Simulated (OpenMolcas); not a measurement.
**SiBiH5 (BiH2(SiH3)) at HF/def2-SV(P) (RICD fitting, core potential, C-PCM tetrahydrofuran, tessera area 0.3)**

Wanted: energy and forces of SiBiH5 (BiH2(SiH3)). 

Program for the calculation: OpenMolcas 26.06.

2 further runs of the same task are left out: 1 that didn't finish, 1 set aside as unsound or not needed.

**1. The structure to begin with**

SiBiH5 has 7 atoms, charge 0, and is taken as a singlet. As SMILES, `[H][Bi]([H])[SiH3]`. The shape comes from GFN2-xTB, which is rough for such elements, and wasn't checked as a minimum.

Bond lengths: Bi1–Si4 2.599 Å, Bi1–H2 1.783 Å, Bi1–H3 1.784 Å, Si4–H5 1.456 Å, Si4–H6 1.465 Å, Si4–H7 1.462 Å. Angles: Bi1–Si4–H5 114.7°, Bi1–Si4–H6 111.8°, Bi1–Si4–H7 111.6°, H2–Bi1–Si4 88.4°, H3–Bi1–Si4 88.4°, H5–Si4–H6 106.4°, H5–Si4–H7 106.3°, H6–Si4–H7 105.4°, H2–Bi1–H3 89.1°.

**2. Energy and forces at HF/def2-SV(P) (RICD fitting, core potential, C-PCM tetrahydrofuran, tessera area 0.3)**

File coord.xyz:

```xyz
7

Bi     0.630860     1.148570     1.199360
H      2.045060     1.031210     0.120120
H     -0.113720     2.292480     0.050760
Si    -0.459770    -0.792270    -0.141960
H     -0.480710    -0.598330    -1.585060
H     -1.848520    -1.019590     0.263940
H      0.226800    -2.062070     0.092840
```

File run.input:

```
&GATEWAY
  BasLib=$CurrDir
  Coord=coord.xyz
  Basis=def2-SVP
  Group=NoSym
  RICD
  aCD
  RF-Input
  PCM-Model
  Solvent=tetrahydrofuran
  Conductor
  AAre=0.3
  End of RF-Input

&SEWARD

&SCF
  Thresholds=1e-06 0.001 0.001 0.01
  PrOrbitals=1 1

&ALASKA
```

The basis set def2-SV(P) is read from a file made from the Basis Set Exchange's data (not shown).

Run with:

```
$ export MOLCAS_MEM=1860
$ pymolcas run.input > run.log
```

What it wrote:

```text
--- Start Module: gateway ---
[...]
--- Stop Module: gateway /rc=_RC_ALL_IS_WELL_ ---
[...]
      Basis functions           54
[...]
--- Start Module: scf ---
[...]
       Convergence after   8 Iterations
[...]
::    Total SCF energy                               -505.2599645996
[...]
      Total spin, S                                     0.0000000000
[...]
      Total electronic charge=   42.000000
      Total            charge=   -0.000000
[...]
      Dipole Moment (debye):
      Origin of the operator (angstrom)=    0.4909    0.8988    1.0149
                   X=  6.7955E-02               Y=  1.9381E-01               Z=  1.0677E+00           Total=  1.0873E+00
      Quadrupole Moment (debye*angstrom):
[...]
--- Stop Module: scf /rc=_RC_ALL_IS_WELL_ ---
[...]
--- Start Module: alaska ---
[...]
 *              Molecular gradients               *
 **************************************************
  Irreducible representation: a
 ------------------------------------------------------------------------------------------
                              X                       Y                       Z
 ------------------------------------------------------------------------------------------
  BI1              -5.47688419450942E-03   -1.02182419524190E-02   -5.05739128822746E-03
  H2               -3.60873652700633E-03    5.84155155526553E-05   -5.14033413134829E-04
  H3                1.74614367599535E-03   -3.15640182520838E-03   -9.13468790617600E-04
  SI4               7.35599929817354E-03    1.26257758956836E-02    3.43025714878742E-03
  H5               -1.85774307326941E-03   -5.60248657629481E-03    1.20583311405529E-02
  H6                9.78248251549241E-03   -1.60372347897431E-03   -5.00318840721825E-03
  H7               -7.94126169487908E-03    7.89666242170739E-03   -4.00050639011690E-03
 ------------------------------------------------------------------------------------------
--- Stop Module: alaska /rc=_RC_ALL_IS_WELL_ ---
[...]
```

Wall time 7.2 s (1 thread of Arm Neoverse V2, shared host).

**3. What came out**

At HF/def2-SV(P) (RICD fitting, core potential, C-PCM tetrahydrofuran, tessera area 0.3):

| quantity | value |
| --- | --- |
| total energy | -505.25996 Eh |
| dipole moment | 1.09 D |
| HOMO energy | -9.55 eV |
| LUMO energy | 2.69 eV |
| HOMO–LUMO gap | 12.24 eV |
| largest force on an atom | 0.772 eV/Å |

In words: Mulliken charges run from -0.07 on H6 to +0.24 on Si4; they depend strongly on the basis. The largest force is 0.77 eV/Å: the shape isn't a stationary point for this species at this level.
